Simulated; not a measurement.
# TiSn3O8: the cell at several levels of theory, part 2 of 3

The system is TiSn3O8 built on the tetragonal host prototype, a generated structure that needn't be the ground state.

Plane waves. The steps go on from the part before.

## Step 3: Relaxation with r2SCAN

Start: the result of step 2.

Input file input.yaml:

```yaml
crystal:
  lattice:
    - [3.3369738571, 0.0, 0.0]
    - [0.0, 7.5351731947, 0.0]
    - [0.0, 0.0, 5.5861731704]
  atoms:
    - { symbol: Sn, position: [0.5, 0.247877212, 0.4712982596] }
    - { symbol: Ti, position: [0.0, 0.0, 0.0250913966] }
    - { symbol: O, position: [0.5, 0.0, 0.3244469737] }
    - { symbol: O, position: [0.0, 0.2429785255, 0.1699289582] }
    - { symbol: O, position: [0.0, 0.2394004422, 0.6695747387] }
    - { symbol: O, position: [0.5, 0.0, 0.8747985553] }
    - { symbol: Sn, position: [0.5, 0.752122788, 0.4712982596] }
    - { symbol: Sn, position: [0.0, 0.5, 0.0184942658] }
    - { symbol: O, position: [0.5, 0.5, 0.3141628098] }
    - { symbol: O, position: [0.0, 0.7570214745, 0.1699289582] }
    - { symbol: O, position: [0.0, 0.7605995578, 0.6695747387] }
    - { symbol: O, position: [0.5, 0.5, 0.8214020855] }
kpoints:
  mp_grid: { grid: [8, 4, 4] }
hamiltonian:
  xc: r2scan
scf:
  occupations: { method: fermi_dirac, width: 0.02 }
relax:
  f_tol: 0.005
  cell: {}
output:
  write_density: true
  write_potential: true
  elf: true
  volumetric_format: npy
```

The program printed:

```text
Engine: dft, x86_64-unknown-linux-gnu
Pseudopotentials: kind: paw
Pseudopotential: Sn, paw, valence charge 14, recommended cutoff 500 eV (meta_gga), Sn.paw
Pseudopotential: Ti, paw, valence charge 12, recommended cutoff 500 eV (meta_gga), Ti.paw
Pseudopotential: O, paw, valence charge 6, recommended cutoff 500 eV (meta_gga), O.paw
Functional definition: r2SCAN
  parameter k0 = 0.174
  parameter k1 = 0.065
  parameter a1 = 4.9479
  exchange = r2scan_x(k0 = k0, k1 = k1, a1 = a1)
  correlation = r2scan_c
Crystal: 12 atoms, lattice volume = 140.463 Å³
Basis set: ecut = 500 eV, 3519 PW (Γ), exchange–correlation on 100×240×180 points (64 copies of the dense FFT grid, shifted against one another)
Bands: 63, of which v1, the nominal top of the filled ones, is band 51 counted from 1 (50 counted from 0)
Symmetry: 4 space group operations
Space group: Pmm2 (ITA 25), of the structure as read, at distance tolerance 5.2e-5 Å
k-points: 45 of 128 (time reversal used)
Non-local potential: Sn, projectors of the file, l = 0: 2, l = 1: 2, l = 2: 2, l = 3: 2
Non-local potential: Ti, projectors of the file, l = 0: 3, l = 1: 2, l = 2: 3, l = 3: 1
Non-local potential: O, projectors of the file, l = 0: 2, l = 1: 2, l = 2: 1
PAW form: soft (Blöchl's): semilocal exchange-correlation on the pseudo side does not see the compensation charge
PAW frozen core: Sn, regenerated for the run's functional (the file was generated under x = pbe(κ = 0.804, μ = 0.2195149727645171), c = pbe(β = 0.06672455060314922))
PAW frozen core: Ti, regenerated for the run's functional (the file was generated under x = pbe(κ = 0.804, μ = 0.2195149727645171), c = pbe(β = 0.06672455060314922))
PAW frozen core: O, regenerated for the run's functional (the file was generated under x = pbe(κ = 0.804, μ = 0.2195149727645171), c = pbe(β = 0.06672455060314922))
PAW one-centre angular grid: Sn, 590 points (default); XC on 249 of its mesh's 2787 points in the sphere
PAW one-centre angular grid: Ti, 590 points (default); XC on 160 Gauss nodes
PAW one-centre angular grid: O, 302 points (default); XC on 160 Gauss nodes
Initial density: superposition of atomic densities (neutral atoms: chi_scale 0, normalization atom), corrected by the library's trained network
Initial wavefunctions: pseudopotential atomic-orbital guess
Functional: x = r2scan, c = r2scan; τ floored in thin density (d = 2e-4 eV/Å³)
SCF iter   1: F=—  HF=-25172.639863 eV  |F-HF|=—  |Δ(HF+E_count)|=         —  Δρ=1.68e-2  dr2=4.46e-1  dr2_τ=5.47e-1  ethr=1.77e-3  ⟨swp⟩=6.1  Hψ=11004  notcnv=0  defer=8
preconditioner: auto → Resta (q_TF=auto, 2.587 Å⁻¹)  ε∞=4.1  [insulator: Δε(μ)=2.197 eV  Ē_g=17.364 eV  σ=0.020 eV  W_gap=1.00  n_scr=44 (ndim 8)  ℏωp=30.4 eV  f_vac=0.028  D(μ)=0.00/eV (n_scr^D=0)  ε∞_Penn≈4.1]
SCF iter   2: F=—  HF=-25172.806717 eV  |F-HF|=—  |Δ(HF+E_count)|=   1.67e-1  Δρ=1.07e-2  dr2=1.20e-1  dr2_τ=2.62e-2  ethr=4.37e-4  ⟨swp⟩=3.0  Hψ=6167  notcnv=0  defer=180
SCF iter   3: F=—  HF=-25172.794140 eV  |F-HF|=—  |Δ(HF+E_count)|=   1.26e-2  Δρ=4.68e-3  dr2=2.04e-2  dr2_τ=1.38e-3  ethr=1.17e-4  ⟨swp⟩=2.1  Hψ=4276  notcnv=0  defer=180
SCF iter   4: F=—  HF=-25172.793076 eV  |F-HF|=—  |Δ(HF+E_count)|=   1.06e-3  Δρ=1.72e-3  dr2=3.20e-3  dr2_τ=5.12e-4  ethr=2.00e-5  ⟨swp⟩=2.0  Hψ=4086  notcnv=0  defer=180
SCF iter   5: F=—  HF=-25172.792519 eV  |F-HF|=—  |Δ(HF+E_count)|=   5.57e-4  Δρ=4.17e-4  dr2=1.85e-4  dr2_τ=2.37e-5  ethr=3.14e-6  ⟨swp⟩=2.0  Hψ=4477  notcnv=0  defer=180
SCF iter   6: F=—  HF=-25172.792182 eV  |F-HF|=—  |Δ(HF+E_count)|=   3.37e-4  Δρ=1.38e-4  dr2=2.41e-5  dr2_τ=3.27e-6  ethr=1.81e-7  ⟨swp⟩=2.0  Hψ=3778  notcnv=0  defer=180
SCF iter   7: F=—  HF=-25172.792518 eV  |F-HF|=—  |Δ(HF+E_count)|=   3.35e-4  Δρ=5.38e-5  dr2=5.08e-6  dr2_τ=3.07e-7  ethr=2.37e-8  ⟨swp⟩=2.1  Hψ=3875  notcnv=0  defer=180
SCF iter   8: F=—  HF=-25172.792518 eV  |F-HF|=—  |Δ(HF+E_count)|=   1.72e-7  Δρ=1.76e-5  dr2=4.36e-7  dr2_τ=6.29e-8  ethr=4.98e-9  ⟨swp⟩=2.0  Hψ=3949  notcnv=0  defer=180
SCF iter   9: F=-25172.792518 eV  HF=-25172.792518 eV  |F-HF|=2.09e-8  |Δ(HF+E_count)|=   2.02e-8  Δρ=7.28e-6  dr2=7.96e-8  dr2_τ=4.89e-9  ethr=9.80e-11  ⟨swp⟩=12.4  Hψ=31647  notcnv=0
SCF 1 converged in 9 iterations: F = -25172.792518 eV  dr2 = 7.96e-8
relax step   1: F+E_penalty+E_count = -25172.79251764 eV  Δ(F+E_penalty+E_count) = +0.000e0 eV  max|allowed force component| = 4.104e-1 eV/Å  Δτ_max = 0.0000 Å  P = -7.344 GPa  Ω = 140.463 Å³  (9 SCF iters, dr2 threshold 1.00e-7 eV, accepted)
[... from here on, the SCF cycles and remarks between the steps are left out ...]
relax step   2: F+E_penalty+E_count = -25172.92955785 eV  Δ(F+E_penalty+E_count) = -1.370e-1 eV  max|allowed force component| = 1.788e-1 eV/Å  Δτ_max = 0.0515 Å  P = +0.784 GPa  Ω = 133.395 Å³  energy of the carried Pulay correction = +3.817e-3 eV  (8 SCF iters, dr2 threshold 1.20e-6 eV, accepted)
relax step   3: F+E_penalty+E_count = -25172.93593160 eV  Δ(F+E_penalty+E_count) = -6.374e-3 eV  max|allowed force component| = 1.084e-1 eV/Å  Δτ_max = 0.0168 Å  P = +0.121 GPa  Ω = 134.023 Å³  energy of the carried Pulay correction = +3.471e-3 eV  (7 SCF iters, dr2 threshold 1.20e-6 eV, accepted)
relax step   4: F+E_penalty+E_count = -25172.93956287 eV  Δ(F+E_penalty+E_count) = -3.631e-3 eV  max|allowed force component| = 5.709e-2 eV/Å  Δτ_max = 0.0077 Å  P = +0.005 GPa  Ω = 133.882 Å³  energy of the carried Pulay correction = +3.548e-3 eV  (6 SCF iters, dr2 threshold 8.87e-7 eV, accepted)
relax step   5: F+E_penalty+E_count = -25172.94722935 eV  Δ(F+E_penalty+E_count) = -7.666e-3 eV  max|allowed force component| = 5.775e-2 eV/Å  Δτ_max = 0.0292 Å  P = -0.005 GPa  Ω = 133.089 Å³  energy of the carried Pulay correction = +3.988e-3 eV  (7 SCF iters, dr2 threshold 9.27e-7 eV, accepted)
relax step   6: F+E_penalty+E_count = -25172.94960496 eV  Δ(F+E_penalty+E_count) = -2.376e-3 eV  max|allowed force component| = 6.790e-2 eV/Å  Δτ_max = 0.0216 Å  P = +0.129 GPa  Ω = 132.601 Å³  energy of the carried Pulay correction = +4.259e-3 eV  (7 SCF iters, dr2 threshold 3.77e-7 eV, accepted)
relax step   7: F+E_penalty+E_count = -25172.95040926 eV  Δ(F+E_penalty+E_count) = -8.043e-4 eV  max|allowed force component| = 1.666e-2 eV/Å  Δτ_max = 0.0091 Å  P = +0.015 GPa  Ω = 132.715 Å³  energy of the carried Pulay correction = +4.195e-3 eV  (6 SCF iters, dr2 threshold 5.06e-7 eV, accepted)
relax step   8: F+E_penalty+E_count = -25172.95045707 eV  Δ(F+E_penalty+E_count) = -4.781e-5 eV  max|allowed force component| = 1.630e-2 eV/Å  Δτ_max = 0.0026 Å  P = -0.040 GPa  Ω = 132.696 Å³  energy of the carried Pulay correction = +4.206e-3 eV  (6 SCF iters, dr2 threshold 2.53e-8 eV, accepted)
relax step   9: F+E_penalty+E_count = -25172.95047448 eV  Δ(F+E_penalty+E_count) = -1.741e-5 eV  max|allowed force component| = 9.202e-3 eV/Å  Δτ_max = 0.0013 Å  P = +0.008 GPa  Ω = 132.691 Å³  energy of the carried Pulay correction = +4.209e-3 eV  (6 SCF iters, dr2 threshold 1.66e-8 eV, accepted)
relax step  10: F+E_penalty+E_count = -25172.95048172 eV  Δ(F+E_penalty+E_count) = -7.236e-6 eV  max|allowed force component| = 3.115e-3 eV/Å  Δτ_max = 0.0005 Å  P = +0.008 GPa  Ω = 132.690 Å³  energy of the carried Pulay correction = +4.210e-3 eV  (6 SCF iters, dr2 threshold 5.29e-9 eV, accepted)
relax step  11: F+E_penalty+E_count = -25172.94588794 eV  Δ(F+E_penalty+E_count) = +4.594e-3 eV  max|allowed force component| = 3.049e-3 eV/Å  Δτ_max = 0.0000 Å  P = +0.029 GPa  Ω = 132.690 Å³  stress off target by 3.54e-2 GPa  SCF on the basis re-selected at this cell (its energy is not comparable with the rows above)  (7 SCF iters)
basis re-selected at this cell: Δ(F+E_penalty+E_count) = +4.594e-3 eV, ΔP = +0.021 GPa vs the last step (what re-selecting the basis moved, of the pressure what is left beyond the Pulay correction that the steps carried, after the strain that the cell walked since its last selection, with what the two solves' SCF thresholds leave and, on support functions, any second-order correction that the steps lacked; it is no measure of the basis error at this ecutwfc). The dense FFT grid was sized anew with the basis: this SCF ran on 25×54×40 points, the steps before it on 25×60×45, so part of this shift can come from that change (see relax.cell in the input reference). This SCF's stress stands 3.54e-2 GPa from its target on what of the cell is left free (relax.cell.stress_tol is 5.00e-2 GPa) and its largest allowed force component is 3.05e-3 eV/Å (relax.f_tol is 5.00e-3 eV/Å): within both
SCF converged after 7 iterations
Free energy (F): -25172.945888 eV
Harris-Foulkes:  -25172.945888 eV  (|F-HF|=0.00e0)
Internal energy: -25172.945888 eV  (E = F + TS)
E sigma→0 (E₀):  -25172.945888 eV
Fermi energy:    11.098039 eV
--- Per-component energies (eV) ---
  E_band       = -360.573160
  E_kinetic    = 2254.281875
  E_local      = -5266.143540  (includes V_loc(G=0)·N_el)
  E_nonlocal   = 293.227353
  E_hartree    = 2589.366643
  E_xc         = -1796.900728
  E_vxc        = -1282.378537  (∫ρ·V_xc dr)
  E_paw        = -14849.172788  (= ΣΔE_a)
  E_vpaw       = -1619.690613  (= ΣTr[D̂ρ^β])
  E_aug_tail   = 0.007981  (compensation charges beyond the density's cutoff)
  E_vtau       = 81.388969  (kinetic-family band-sum trace: ∫τ·v_τ [+ j·A + Jᵃ·Aᵃ] dr)
  E_ewald      = -8399.309659
  E_core_change = 1.696975  (= ΣΔE_core)
  E_smearing   = -0.000000  (= −TS)
  E_closure    = -0.000000  (closes the sum)
  Σ components = -25172.945888   (vs F -25172.945888, Δ=0.00e0)
--- Forces (eV/Å), atoms counted from 1 ---
  atom   1  Sn     0.00000000    -0.00304921     0.00028572
  atom   2  Ti     0.00000000     0.00000000     0.00137307
  atom   3  O      0.00000000    -0.00000000    -0.00085591
  atom   4  O      0.00000000     0.00119847    -0.00008677
  atom   5  O      0.00000000     0.00036956     0.00040771
  atom   6  O      0.00000000    -0.00000000     0.00065487
  atom   7  Sn     0.00000000     0.00304921     0.00028572
  atom   8  Sn     0.00000000    -0.00000000    -0.00003833
  atom   9  O      0.00000000    -0.00000000    -0.00030681
  atom  10  O      0.00000000    -0.00119847    -0.00008677
  atom  11  O      0.00000000    -0.00036956     0.00040771
  atom  12  O      0.00000000     0.00000000    -0.00183774
  max |Σ_I F_I| component: 2.02e-4 eV/Å
--- Stress (GPa, compression-positive) ---
        0.035400       0.000000       0.000000
        0.000000       0.029673      -0.000000
        0.000000      -0.000000       0.022655
  P = ⅓ Tr σ = 0.0292 GPa (0.292 kbar)
--- Band table (eV; the first three rows and the last of 45) ---
  k-point 0: bands = ["-48.8412", "-24.0547", "-24.0037", "-23.9024", "-11.7707", "-11.5155", "-11.3896", "-11.2862", "-11.1053", "-10.9644", "-10.9419", "-10.8619", "-10.8187", "-10.8101", "-10.8028", "-10.7324", "-10.7224", "-10.6180", "-10.5865", "-10.0688", "-8.4012", "-8.1792", "-7.8573", "-7.5152", "-7.4716", "-7.1895", "-6.3697", "3.0493", "3.0832", "4.6832", "4.8047", "5.5448", "5.5577", "6.4691", "6.5692", "6.7785", "6.8549", "7.1147", "7.3688", "7.9503", "8.0067", "8.3686", "8.3810", "8.5720", "8.5919", "8.6770", "8.8408", "9.1812", "9.3977", "9.5077", "9.7587", "12.3510", "13.2867", "13.4958", "14.4316", "15.0447", "15.2253", "15.7505", "16.1899", "18.1685", "18.5188", "18.6113", "19.7905"]
[... 3 lines left out ...]
--- Relaxed structure (10 steps of the walk, 10 accepted, 1 SCFs on fresh bases) ---
  F+E_penalty+E_count = -25172.94588794 eV   max|allowed force component| = 3.049e-3 eV/Å   (the final SCF, on the basis selected at the relaxed cell)
  cell:  # Å, volume = 132.6896 Å³
    - [3.3709426954158093, -2.627233934464258e-34, 1.545431726155446e-34]
    - [-5.93251957220474e-34, 7.288786360118602, -2.7583701206610674e-17]
    - [2.5870892656129682e-34, -2.0449076303790707e-17, 5.400453342064283]
  atoms:
    - { symbol: Sn, position: [0.5, 0.24825208852961964, 0.48238921464384354] }
    - { symbol: Ti, position: [-4.8847216158798674e-36, -4.587188889330225e-19, 0.012572966766971469] }
    - { symbol: O, position: [0.5, 3.8609176161242656e-20, 0.32401340260139877] }
    - { symbol: O, position: [-4.884721615879882e-36, 0.24401689186544667, 0.17144646126153926] }
    - { symbol: O, position: [2.3972710699471952e-35, 0.23743002578144934, 0.6779570896683484] }
    - { symbol: O, position: [0.5, -4.844518625156813e-19, 0.8616548252428543] }
    - { symbol: Sn, position: [0.5, 0.7517479114703803, 0.48238921464384354] }
    - { symbol: Sn, position: [-4.884721615879894e-36, 0.5, 0.010956003096351858] }
    - { symbol: O, position: [0.5, 0.5, 0.31362279457190406] }
    - { symbol: O, position: [-4.8847216158799035e-36, 0.7559831081345532, 0.17144646126153926] }
    - { symbol: O, position: [2.397271069947191e-35, 0.7625699742185507, 0.6779570896683484] }
    - { symbol: O, position: [0.5, 0.5, 0.8135944762730563] }
```

Wall time 27 s (1 × NVIDIA H100 80GB HBM3 with 2 threads of AMD EPYC 7R13 (Zen 3), shared host); peak host memory 1.4 GiB.

Ionic steps:

```csv
step,energy change (meV/atom),largest force (eV/Å),pressure (GPa),volume (Å³/atom)
1,0.0,0.4104,-7.34,11.705
2,-11.4,0.1788,0.78,11.116
3,-12.0,0.1084,0.12,11.169
4,-12.3,0.0571,0.01,11.157
5,-12.9,0.0578,0.00,11.091
6,-13.1,0.0679,0.13,11.050
7,-13.2,0.0167,0.01,11.060
8,-13.2,0.0163,-0.04,11.058
9,-13.2,0.0092,0.01,11.058
10,-13.2,0.0031,0.01,11.057
11,-12.8,0.0030,0.03,11.057
```

Step 11 solves the same cell on a plane-wave basis chosen anew, so the energy can jump there without a move.

The table lists every geometry solved, with passes on a fresh basis, whose energies don't compare exactly with the rows above.

|  | before | after | change |
| --- | --- | --- | --- |
| a (Å) | 3.337 | 3.371 | +1.02 % |
| b (Å) | 7.535 | 7.289 | -3.27 % |
| c (Å) | 5.586 | 5.400 | -3.32 % |
| volume (Å³/atom) | 11.705 | 11.057 | -5.53 % |
| shortest distance (Å) | 1.868 | 1.872 | +0.23 % |
| space group | Pmm2 | Pmm2 | same |

Density in a lattice plane of the grid's cell (edges 7.29 and 5.40 Å, at 0.000 of the third edge), which holds Ti and O and Sn.

Values in e/Å³, 8 rows by 12 columns:
```
 1.67  0.39  0.19  0.26  0.18  0.57  1.77  0.57  0.18  0.26  0.19  0.39
 0.06  0.17  1.64  4.50  0.84  0.12  0.09  0.12  0.84  4.50  1.64  0.17
 0.03  0.16  2.11  5.35  1.00  0.09  0.03  0.09  1.00  5.35  2.11  0.16
 0.03  0.06  0.24  0.42  0.18  0.04  0.02  0.04  0.18  0.42  0.24  0.06
 0.04  0.05  0.15  0.27  0.13  0.05  0.04  0.05  0.13  0.27  0.15  0.05
 0.08  0.14  1.17  4.03  0.88  0.15  0.13  0.15  0.88  4.03  1.17  0.14
 3.46  0.85  2.00  5.94  1.48  0.97  3.21  0.97  1.48  5.94  2.00  0.85
 9.92  3.39  0.32  0.43  0.36  3.46 16.02  3.46  0.36  0.43  0.32  3.39
```
Columns run along the first of these edges and rows up along the second, over one cell in 12 and 8 even steps from the bottom left corner. Atoms in the plane (fractional): Ti at (1.00, 0.01), O at (0.24, 0.17), O at (0.24, 0.68), Sn at (0.50, 0.01), O at (0.76, 0.17), O at (0.76, 0.68).

ELF in the same plane.

Values, 8 rows by 12 columns:
```
0.51 0.17 0.21 0.33 0.13 0.19 0.19 0.19 0.13 0.33 0.21 0.17
0.01 0.30 0.86 0.80 0.80 0.10 0.06 0.10 0.80 0.80 0.86 0.30
0.02 0.42 0.82 0.54 0.78 0.19 0.01 0.19 0.78 0.54 0.82 0.42
0.01 0.06 0.37 0.47 0.27 0.04 0.01 0.04 0.27 0.47 0.37 0.06
0.02 0.02 0.14 0.29 0.14 0.02 0.02 0.02 0.14 0.29 0.14 0.02
0.03 0.11 0.77 0.79 0.72 0.12 0.08 0.12 0.72 0.79 0.77 0.11
0.63 0.24 0.83 0.52 0.76 0.18 0.13 0.18 0.76 0.52 0.83 0.24
0.00 0.68 0.24 0.56 0.26 0.12 0.00 0.12 0.26 0.56 0.24 0.68
```
Columns run along the first of these edges and rows up along the second, over one cell in 12 and 8 even steps from the bottom left corner. Atoms in the plane (fractional): Ti at (1.00, 0.01), O at (0.24, 0.17), O at (0.24, 0.68), Sn at (0.50, 0.01), O at (0.76, 0.17), O at (0.76, 0.68).

Both are smooth fields of the valence electrons: close to the nuclei they are not physical.

Maxima of ELF outside the ion cores: 0.87 in the shell around O, 0.6 Å from O.

(Continued in part 3 of 3.)
